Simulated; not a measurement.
# Na2Rh: one candidate structure, part 3 of 3

Aim: relax Na2Rh from this start, MoSi2 (C11b) type (I4/mmm, No. 139), and see where it ends.

DFT PBE, scalar-relativistic, plane waves, PAW.

## 4. Relaxing cell and atoms (candidate A)

Input file input.yaml:

```yaml
crystal:
  lattice:
    - [-1.4212940122, 1.4212940122, 7.8685713478]
    - [1.4212940122, -1.4212940122, 7.8685713478]
    - [1.4212940122, 1.4212940122, -7.8685713478]
  atoms:
    - { symbol: Na, position: [0.6406156821, 0.6406156821, 0.0] }
    - { symbol: Na, position: [0.3593843179, 0.3593843179, 0.0] }
    - { symbol: Rh, position: [0.0, 0.0, 0.0] }
basis:
  ecutwfc: 420
kpoints:
  mp_grid: { grid: [22, 22, 22] }
hamiltonian:
  xc: pbe
scf:
  occupations: { method: gaussian, width: 0.1 }
output:
  forces: true
  stress: true
  eigenvalues: true
relax:
  adjacent_minimum: "off"
  f_tol: 0.01
  max_steps: 80
  cell: { stress_tol: 0.05 }
```

Started as:

```bash
$ dft run input.yaml --threads 1 --pin off --max-ram 2560MiB --backend cpu --events-out ev --progress --plain --runs-dir out
```

Log:

```text
Warning: RAYON_NUM_THREADS=1 ignored (pool sized by the plan → 1); use --threads N
basis.fft_grid_basis auto: the FFT boxes are laid along the combinations [[1, 0, 1], [0, 1, 1], [0, 0, 1]] of the cell's own vectors, 2.843, 2.843 and 8.121 Å long. The dense box has 20×20×60 points. Along the cell's own vectors, as sized, it would have 60×60×60, 9.00 times as many. Of the 16 symmetry operations that the crystal satisfies within crystal.symmetry.tolerance (time reversal apart; of a slab, those that keep its plane) the dense box along the cell's own vectors carries 16, and the one as laid loses 12 of those. basis.fft_grid_basis: typed keeps the cell's own vectors: state it where this run's energies or levels are differenced outside the engine with another run's, or held beside a run that keeps those vectors.
Engine: dft, aarch64-unknown-linux-gnu
Pseudopotentials: kind: paw
Pseudopotential: Na, paw, valence charge 9, recommended cutoff 420 eV (normal), Na.paw
Pseudopotential: Rh, paw, valence charge 17, recommended cutoff 420 eV (normal), Rh.paw
Functional definition: PBE
  parameter kappa = 0.804
  parameter beta = 0.06672455060314922
  exchange = pbe_x(kappa = kappa, mu = beta*pi^2/3)
  correlation = pbe_c(beta = beta)
Crystal: 3 atoms, lattice volume = 63.580 Å³
Basis set: ecut = 420 eV, 1263 PW (Γ), FFT grids on a1+a3, a2+a3, a3, exchange–correlation on 40×40×120 points (8 copies of the dense FFT grid, shifted against one another)
Bands: 22, of which v1, the nominal top of the filled ones, is band 18 counted from 1 (17 counted from 0)
Symmetry: 16 space group operations
Space group: I4/mmm (ITA 139), of the structure as read, at distance tolerance 4.0e-5 Å
k-points: 834 of 10648
Non-local potential: Na, projectors of the file, l = 0: 3, l = 1: 2, l = 2: 1
Non-local potential: Rh, projectors of the file, l = 0: 3, l = 1: 2, l = 2: 2, l = 3: 1
PAW form: soft (Blöchl's): semilocal exchange-correlation on the pseudo side does not see the compensation charge
PAW one-centre angular grid: Na, 110 points (default); XC on 64 Gauss nodes
PAW one-centre angular grid: Rh, 590 points (default); XC on 64 Gauss nodes
Initial density: superposition of atomic densities (neutral atoms: chi_scale 0, normalization atom), corrected by the library's trained network
Initial wavefunctions: pseudopotential atomic-orbital guess
Functional: x = pbe(κ = 0.804, μ = 0.2195149727645171), c = pbe(β = 0.06672455060314922)
SCF iter   1: F=—  HF=-9374.596677 eV  |F-HF|=—  |Δ(HF+E_count)|=         —  Δρ=6.63e-3  dr2=1.03e-2  ethr=1.77e-3  ⟨swp⟩=4.9  Hψ=69282  notcnv=0
preconditioner: auto → Kerker (q_TF=auto, 2.470 Å⁻¹)  [metal: Δε(μ)=0.001 eV  Ē_g=5.183 eV  σ=0.100 eV  W_gap=0.01  n_scr=14 (ndim 8)  ℏωp=15.4 eV  f_vac=0.000  D(μ)=3.93/eV (n_scr^D=44)]
SCF iter   2: F=—  HF=-9374.595852 eV  |F-HF|=—  |Δ(HF+E_count)|=   8.26e-4  Δρ=2.50e-3  dr2=2.34e-3  ethr=2.95e-5  ⟨swp⟩=2.1  Hψ=29274  notcnv=0
SCF iter   3: F=—  HF=-9374.595598 eV  |F-HF|=—  |Δ(HF+E_count)|=   2.54e-4  Δρ=9.74e-4  dr2=5.98e-4  ethr=6.67e-6  ⟨swp⟩=1.0  Hψ=17993  notcnv=0
SCF iter   4: F=—  HF=-9374.595532 eV  |F-HF|=—  |Δ(HF+E_count)|=   6.58e-5  Δρ=2.48e-4  dr2=7.13e-5  ethr=1.71e-6  ⟨swp⟩=1.1  Hψ=18087  notcnv=0
SCF iter   5: F=—  HF=-9374.595525 eV  |F-HF|=—  |Δ(HF+E_count)|=   7.61e-6  Δρ=8.71e-5  dr2=1.15e-5  ethr=2.04e-7  ⟨swp⟩=2.2  Hψ=22138  notcnv=0
SCF iter   6: F=—  HF=-9374.595524 eV  |F-HF|=—  |Δ(HF+E_count)|=   1.13e-6  Δρ=4.04e-5  dr2=2.35e-6  ethr=3.30e-8  ⟨swp⟩=2.1  Hψ=28228  notcnv=0
SCF iter   7: F=—  HF=-9374.595523 eV  |F-HF|=—  |Δ(HF+E_count)|=   3.60e-7  Δρ=1.61e-5  dr2=2.22e-7  ethr=6.72e-9  ⟨swp⟩=2.0  Hψ=23413  notcnv=0
SCF iter   8: F=-9374.595523 eV  HF=-9374.595523 eV  |F-HF|=8.04e-9  |Δ(HF+E_count)|=   7.24e-8  Δρ=5.34e-6  dr2=2.04e-8  ethr=2.86e-10  ⟨swp⟩=5.2  Hψ=63744  notcnv=0
SCF 1 converged in 8 iterations: F = -9374.595523 eV  dr2 = 2.04e-8
relax step   1: F+E_penalty+E_count = -9374.59552329 eV  Δ(F+E_penalty+E_count) = +0.000e0 eV  max|allowed force component| = 8.095e-3 eV/Å  Δτ_max = 0.0000 Å  P = +0.270 GPa  Ω = 63.580 Å³  (8 SCF iters, dr2 threshold 1.00e-7 eV, accepted)
Crystal: 3 atoms, lattice volume = 64.135 Å³
Basis set: ecut = 420 eV, 1271 PW (Γ), FFT grids on a1+a3, a2+a3, a3, exchange–correlation on 40×40×120 points (8 copies of the dense FFT grid, shifted against one another)
Initial density: handed on by an earlier stage of this run
Initial wavefunctions: those handed on with the density
iter 1 solved again at ethr=2.22e-4 eV; its pass at ethr=3.10e-3 eV (dr2=7.78e-2 eV) is discarded
SCF iter   1: F=—  HF=-9374.602531 eV  |F-HF|=—  |Δ(HF+E_count)|=         —  Δρ=5.35e-3  dr2=7.84e-2  ethr=2.22e-4  ⟨swp⟩=1.0  Hψ=74873  notcnv=0
preconditioner: auto → Kerker (q_TF=auto, 2.466 Å⁻¹)  [metal: Δε(μ)=0.003 eV  Ē_g=5.218 eV  σ=0.100 eV  W_gap=0.02  n_scr=14 (ndim 8)  ℏωp=15.4 eV  f_vac=0.000  D(μ)=3.71/eV (n_scr^D=44)]
SCF iter   2: F=—  HF=-9374.598868 eV  |F-HF|=—  |Δ(HF+E_count)|=   3.66e-3  Δρ=2.62e-3  dr2=2.83e-2  ethr=2.22e-4  ⟨swp⟩=1.0  Hψ=18348  notcnv=0
SCF iter   3: F=—  HF=-9374.596648 eV  |F-HF|=—  |Δ(HF+E_count)|=   2.22e-3  Δρ=4.96e-4  dr2=1.36e-3  ethr=8.09e-5  ⟨swp⟩=1.0  Hψ=18348  notcnv=0
SCF iter   4: F=—  HF=-9374.596470 eV  |F-HF|=—  |Δ(HF+E_count)|=   1.78e-4  Δρ=1.93e-4  dr2=2.81e-5  ethr=3.89e-6  ⟨swp⟩=1.0  Hψ=18352  notcnv=0
SCF iter   5: F=—  HF=-9374.596475 eV  |F-HF|=—  |Δ(HF+E_count)|=   5.68e-6  Δρ=7.68e-5  dr2=3.18e-6  ethr=8.03e-8  ⟨swp⟩=2.0  Hψ=30729  notcnv=0
SCF iter   6: F=—  HF=-9374.596475 eV  |F-HF|=—  |Δ(HF+E_count)|=   7.45e-7  Δρ=2.10e-5  dr2=4.22e-7  ethr=9.09e-9  ⟨swp⟩=2.0  Hψ=28027  notcnv=0
SCF iter   7: F=-9374.596475 eV  HF=-9374.596475 eV  |F-HF|=1.28e-8  |Δ(HF+E_count)|=   5.42e-8  Δρ=6.21e-6  dr2=3.31e-8  ethr=8.57e-10  ⟨swp⟩=4.5  Hψ=60270  notcnv=0
SCF 2 converged in 7 iterations: F = -9374.596475 eV  dr2 = 3.31e-8
relax step   2: F+E_penalty+E_count = -9374.59647461 eV  Δ(F+E_penalty+E_count) = -9.513e-4 eV  max|allowed force component| = 8.942e-4 eV/Å  Δτ_max = 0.0125 Å  P = +0.098 GPa  Ω = 64.135 Å³  energy of the carried Pulay correction = -7.864e-5 eV  (7 SCF iters, dr2 threshold 3.00e-7 eV, accepted)
Crystal: 3 atoms, lattice volume = 64.360 Å³
iter 1 solved again at ethr=1.96e-5 eV; its pass at ethr=3.10e-3 eV (dr2=6.85e-3 eV) is discarded
SCF iter   1: F=—  HF=-9374.597266 eV  |F-HF|=—  |Δ(HF+E_count)|=         —  Δρ=1.76e-3  dr2=6.98e-3  ethr=1.96e-5  ⟨swp⟩=1.8  Hψ=86601  notcnv=0
preconditioner: auto → Kerker (q_TF=auto, 2.465 Å⁻¹)  [metal: Δε(μ)=0.001 eV  Ē_g=5.150 eV  σ=0.100 eV  W_gap=0.00  n_scr=14 (ndim 8)  ℏωp=15.4 eV  f_vac=0.000  D(μ)=3.89/eV (n_scr^D=44)]
SCF iter   2: F=—  HF=-9374.596927 eV  |F-HF|=—  |Δ(HF+E_count)|=   3.39e-4  Δρ=8.26e-4  dr2=2.34e-3  ethr=1.96e-5  ⟨swp⟩=1.0  Hψ=18348  notcnv=0
SCF iter   3: F=—  HF=-9374.596753 eV  |F-HF|=—  |Δ(HF+E_count)|=   1.74e-4  Δρ=1.60e-4  dr2=1.46e-4  ethr=6.69e-6  ⟨swp⟩=1.0  Hψ=18348  notcnv=0
SCF iter   4: F=—  HF=-9374.596737 eV  |F-HF|=—  |Δ(HF+E_count)|=   1.59e-5  Δρ=7.51e-5  dr2=4.55e-6  ethr=4.16e-7  ⟨swp⟩=1.0  Hψ=18348  notcnv=0
SCF iter   5: F=—  HF=-9374.596745 eV  |F-HF|=—  |Δ(HF+E_count)|=   7.71e-6  Δρ=2.79e-5  dr2=6.12e-7  ethr=1.30e-8  ⟨swp⟩=2.0  Hψ=28871  notcnv=0
SCF iter   6: F=-9374.596745 eV  HF=-9374.596745 eV  |F-HF|=1.24e-8  |Δ(HF+E_count)|=   1.81e-7  Δρ=9.21e-6  dr2=5.49e-8  ethr=2.71e-10  ⟨swp⟩=4.9  Hψ=69099  notcnv=0
SCF 3 converged in 6 iterations: F = -9374.596745 eV  dr2 = 5.49e-8
relax step   3: F+E_penalty+E_count = -9374.59674493 eV  Δ(F+E_penalty+E_count) = -2.703e-4 eV  max|allowed force component| = 1.000e-2 eV/Å  Δτ_max = 0.0022 Å  P = -0.064 GPa  Ω = 64.360 Å³  energy of the carried Pulay correction = -1.174e-4 eV  (6 SCF iters, dr2 threshold 9.49e-8 eV, accepted)
Crystal: 3 atoms, lattice volume = 64.369 Å³
iter 1 solved again at ethr=9.76e-6 eV; its pass at ethr=3.10e-3 eV (dr2=3.42e-3 eV) is discarded
SCF iter   1: F=—  HF=-9374.597071 eV  |F-HF|=—  |Δ(HF+E_count)|=         —  Δρ=1.07e-3  dr2=3.40e-3  ethr=9.76e-6  ⟨swp⟩=1.2  Hψ=72744  notcnv=0
preconditioner: auto → Kerker (q_TF=auto, 2.465 Å⁻¹)  [metal: Δε(μ)=0.002 eV  Ē_g=5.149 eV  σ=0.100 eV  W_gap=0.01  n_scr=14 (ndim 8)  ℏωp=15.4 eV  f_vac=0.000  D(μ)=3.90/eV (n_scr^D=44)]
SCF iter   2: F=—  HF=-9374.596907 eV  |F-HF|=—  |Δ(HF+E_count)|=   1.64e-4  Δρ=5.46e-4  dr2=1.34e-3  ethr=9.71e-6  ⟨swp⟩=1.0  Hψ=18348  notcnv=0
SCF iter   3: F=—  HF=-9374.596784 eV  |F-HF|=—  |Δ(HF+E_count)|=   1.23e-4  Δρ=1.13e-4  dr2=6.02e-5  ethr=3.84e-6  ⟨swp⟩=1.0  Hψ=18348  notcnv=0
SCF iter   4: F=—  HF=-9374.596785 eV  |F-HF|=—  |Δ(HF+E_count)|=   5.36e-7  Δρ=4.62e-5  dr2=1.58e-6  ethr=1.72e-7  ⟨swp⟩=1.0  Hψ=18356  notcnv=0
SCF iter   5: F=—  HF=-9374.596782 eV  |F-HF|=—  |Δ(HF+E_count)|=   2.38e-6  Δρ=1.29e-5  dr2=1.11e-7  ethr=4.51e-9  ⟨swp⟩=2.3  Hψ=24678  notcnv=0
SCF iter   6: F=—  HF=-9374.596783 eV  |F-HF|=—  |Δ(HF+E_count)|=   9.62e-9  Δρ=5.04e-6  dr2=2.38e-8  ethr=4.12e-11  ⟨swp⟩=4.3  Hψ=67578  notcnv=0
SCF iter   7: F=-9374.596783 eV  HF=-9374.596783 eV  |F-HF|=1.98e-9  |Δ(HF+E_count)|=   1.62e-9  Δρ=2.14e-6  dr2=3.28e-9  ethr=4.12e-11  ⟨swp⟩=4.0  Hψ=55459  notcnv=0
SCF 4 converged in 7 iterations: F = -9374.596783 eV  dr2 = 3.28e-9
relax step   4: F+E_penalty+E_count = -9374.59678251 eV  Δ(F+E_penalty+E_count) = -3.758e-5 eV  max|allowed force component| = 1.443e-3 eV/Å  Δτ_max = 0.0048 Å  P = -0.003 GPa  Ω = 64.369 Å³  energy of the carried Pulay correction = -1.186e-4 eV  (7 SCF iters, dr2 threshold 1.44e-8 eV, accepted)
Initial wavefunctions: pseudopotential atomic-orbital guess (no wavefunctions were taken with the density)
iter 1 solved again at ethr=2.83e-8 eV; its pass at ethr=3.10e-3 eV (dr2=9.91e-6 eV) is discarded
SCF iter   1: F=—  HF=-9374.596136 eV  |F-HF|=—  |Δ(HF+E_count)|=         —  Δρ=3.51e-4  dr2=1.84e-6  ethr=2.83e-8  ⟨swp⟩=3.4  Hψ=120709  notcnv=0
preconditioner: auto → Kerker (q_TF=auto, 2.465 Å⁻¹)  [metal: Δε(μ)=0.001 eV  Ē_g=5.131 eV  σ=0.100 eV  W_gap=0.01  n_scr=14 (ndim 8)  ℏωp=15.4 eV  f_vac=0.000  D(μ)=3.94/eV (n_scr^D=44)]
SCF iter   2: F=—  HF=-9374.596717 eV  |F-HF|=—  |Δ(HF+E_count)|=   5.81e-4  Δρ=1.78e-4  dr2=4.96e-7  ethr=5.25e-9  ⟨swp⟩=2.5  Hψ=27181  notcnv=0
SCF iter   3: F=—  HF=-9374.596893 eV  |F-HF|=—  |Δ(HF+E_count)|=   1.76e-4  Δρ=1.66e-5  dr2=3.13e-8  ethr=1.42e-9  ⟨swp⟩=2.0  Hψ=27499  notcnv=0
SCF iter   4: F=—  HF=-9374.596894 eV  |F-HF|=—  |Δ(HF+E_count)|=   1.35e-6  Δρ=2.56e-6  dr2=1.08e-8  ethr=8.95e-11  ⟨swp⟩=2.3  Hψ=25084  notcnv=0
SCF iter   5: F=—  HF=-9374.596894 eV  |F-HF|=—  |Δ(HF+E_count)|=   4.61e-9  Δρ=1.24e-6  dr2=4.06e-9  ethr=3.09e-11  ⟨swp⟩=1.0  Hψ=18348  notcnv=0
SCF iter   6: F=—  HF=-9374.596894 eV  |F-HF|=—  |Δ(HF+E_count)|=  1.64e-11  Δρ=4.67e-7  dr2=7.01e-10  ethr=1.16e-11  ⟨swp⟩=1.0  Hψ=18348  notcnv=0
SCF iter   7: F=-9374.596894 eV  HF=-9374.596894 eV  |F-HF|=9.09e-12  |Δ(HF+E_count)|=  4.00e-11  Δρ=1.23e-7  dr2=1.09e-11  ethr=1.00e-12  ⟨swp⟩=4.5  Hψ=84031  notcnv=0
SCF 5 converged in 7 iterations: F = -9374.596894 eV  dr2 = 1.09e-11
relax step   5: F+E_penalty+E_count = -9374.59689430 eV  Δ(F+E_penalty+E_count) = -1.118e-4 eV  max|allowed force component| = 1.424e-3 eV/Å  Δτ_max = 0.0000 Å  P = -0.005 GPa  Ω = 64.369 Å³  stress off target by 5.64e-3 GPa  SCF on the basis re-selected at this cell (its energy is not comparable with the rows above)  (7 SCF iters)
basis re-selected at this cell: Δ(F+E_penalty+E_count) = -1.118e-4 eV, ΔP = -0.002 GPa vs the last step (what re-selecting the basis moved, of the pressure what is left beyond the Pulay correction that the steps carried, after the strain that the cell walked since its last selection, with what the two solves' SCF thresholds leave and, on support functions, any second-order correction that the steps lacked; it is no measure of the basis error at this ecutwfc). This SCF's stress stands 5.64e-3 GPa from its target on what of the cell is left free (relax.cell.stress_tol is 5.00e-2 GPa) and its largest allowed force component is 1.42e-3 eV/Å (relax.f_tol is 1.00e-2 eV/Å): within both
SCF converged after 7 iterations
Free energy (F): -9374.596894 eV
Harris-Foulkes:  -9374.596894 eV  (|F-HF|=9.09e-12)
Internal energy: -9374.577178 eV  (E = F + TS)
E sigma→0 (E₀):  -9374.587036 eV
Entropy (-TS):   -0.019716 eV (-6.572 meV/atom)
Fermi energy:    7.045906 eV
--- Per-component energies (eV) ---
  E_band       = -696.279567
  E_kinetic    = 815.245181
  E_local      = -5976.251681  (includes V_loc(G=0)·N_el)
  E_nonlocal   = 589.630545
  E_hartree    = 2302.434304
  E_xc         = -298.350046
  E_vxc        = -376.600348  (∫ρ·V_xc dr)
  E_paw        = -4114.793840  (= ΣΔE_a)
  E_vpaw       = -353.172677  (= ΣTr[D̂ρ^β])
  E_aug_tail   = 0.000815  (compensation charges beyond the density's cutoff)
  E_ewald      = -2692.492457
  E_smearing   = -0.019716  (= −TS)
  E_closure    = -0.000000  (closes the sum)
  Σ components = -9374.596894   (vs F -9374.596894, Δ=0.00e0)
--- Forces (eV/Å), atoms counted from 1 ---
  atom   1  Na     0.00000000     0.00000000     0.00142370
  atom   2  Na     0.00000000     0.00000000    -0.00142370
  atom   3  Rh     0.00000000     0.00000000    -0.00000000
  max |Σ_I F_I| component: 1.30e-18 eV/Å
--- Stress (GPa, compression-positive) ---
       -0.005642       0.000000       0.000000
        0.000000      -0.005642       0.000000
        0.000000       0.000000      -0.003757
  P = ⅓ Tr σ = -0.0050 GPa (-0.050 kbar)
--- Band table (eV; the first three rows and the last of 834) ---
  k-point 0: bands = ["-70.2780", "-45.2856", "-45.2853", "-38.1657", "-38.1657", "-38.0248", "-17.1833", "-17.1641", "-17.1260", "-17.1260", "-17.1247", "-17.1247", "2.4045", "4.2266", "4.2478", "5.6946", "6.1798", "6.9398", "6.9398", "7.5589", "12.3814", "14.4653"]
  k-point 1: bands = ["-70.2773", "-45.2848", "-45.2845", "-38.1697", "-38.1695", "-38.0240", "-17.1819", "-17.1632", "-17.1306", "-17.1300", "-17.1296", "-17.1287", "2.4951", "4.2765", "4.3132", "5.6833", "6.2201", "6.9019", "6.9962", "7.5047", "12.4856", "14.5130"]
  k-point 2: bands = ["-70.2753", "-45.2825", "-45.2821", "-38.1811", "-38.1803", "-38.0216", "-17.1776", "-17.1604", "-17.1439", "-17.1436", "-17.1415", "-17.1401", "2.7627", "4.4257", "4.5029", "5.6437", "6.3434", "6.7926", "7.1782", "7.3475", "12.7878", "14.6558"]
  k-point 833: bands = ["-70.2780", "-45.2858", "-45.2852", "-38.1657", "-38.1657", "-38.0248", "-17.1785", "-17.1690", "-17.1258", "-17.1258", "-17.1250", "-17.1250", "2.5921", "3.9762", "4.2266", "4.8138", "6.9398", "6.9398", "7.5589", "8.2518", "9.9519", "17.0061"]
--- Relaxed structure (4 steps of the walk, 4 accepted, 1 SCFs on fresh bases) ---
  F+E_penalty+E_count = -9374.59689430 eV   max|allowed force component| = 1.424e-3 eV/Å   (the final SCF, on the basis selected at the relaxed cell)
  cell:  # Å, volume = 64.3693 Å³
    - [-1.4321769408558547, 1.4321769408558547, 7.845582372026871]
    - [1.4321769408558547, -1.4321769408558547, 7.845582372026871]
    - [1.4321769408558547, 1.4321769408558547, -7.845582372026871]
  atoms:
    - { symbol: Na, position: [0.6396519255263463, 0.6396519255263463, -3.463020350170723e-35] }
    - { symbol: Na, position: [0.36034807447365363, 0.36034807447365363, -1.0345079439741106e-35] }
    - { symbol: Rh, position: [9.185929902329222e-21, 9.185929902329212e-21, -1.9231884280445807e-35] }
```

Wall time 4.4 min (1 thread of Arm Neoverse V1, shared host); peak memory 1.1 GiB.

The steps of the relaxation:

```
step  energy from step 1 (eV/cell)  largest force component (eV/Å)  pressure (GPa)  volume (Å³)
   1                        0.0000                          0.0081            0.27        63.58
   2                       -0.0010                          0.0009            0.10        64.13
   3                       -0.0012                          0.0100           -0.06        64.36
   4                       -0.0013                          0.0014            0.00        64.37
   5                       -0.0014                          0.0014           -0.01        64.37
```

Step 1 is the start. Step 5 repeats the geometry before it on a plane-wave basis chosen anew for that cell, so its energy need not be comparable with the rows above.

Lengths and angles in the start's conventional setting:

|  | before | after | change |
| --- | --- | --- | --- |
| a (Å) | 2.843 | 2.864 | +0.8 % |
| b (Å) | 2.843 | 2.864 | +0.8 % |
| c (Å) | 15.737 | 15.691 | -0.3 % |
| volume (Å³/atom) | 21.19 | 21.46 | +1.2 % |
| shortest distance (Å) | 2.843 | 2.864 | +0.8 % |
| space group (0.01 Å) | I4/mmm | I4/mmm | same |

Forces and stress were held to the start's 16 operations: a distortion of lower symmetry was not tested.

## 5. Results

The summary covers parts 1 to 3.

Formation energies count from the elements, computed with the same settings in runs not shown here.

Rows marked E are candidates relaxed earlier by the same steps.

| candidate | start | space group at the end | atoms | volume (Å³/atom) | energy above the lowest (meV/atom) | gap on the mesh (eV) | formation energy (eV/atom) |
| --- | --- | --- | --- | --- | --- | --- | --- |
| E1 | anti-CaC2 type (I4/mmm, No. 139) | I4/mmm | 3 | 21.44 | 0.0 | 0.00 | +0.378 |
| A | MoSi2 (C11b) type (I4/mmm, No. 139) | I4/mmm | 3 | 21.46 | 0.0 | 0.00 | +0.378 |

E1 and A end within 0.1 meV/atom of each other in the same space group, most likely the same structure. Other structures, not tried here, may lie lower. The lowest formation energy here, +0.38 eV/atom, is positive, so the elements lie lower than the structures tried; another structure of the compound can lie lower.
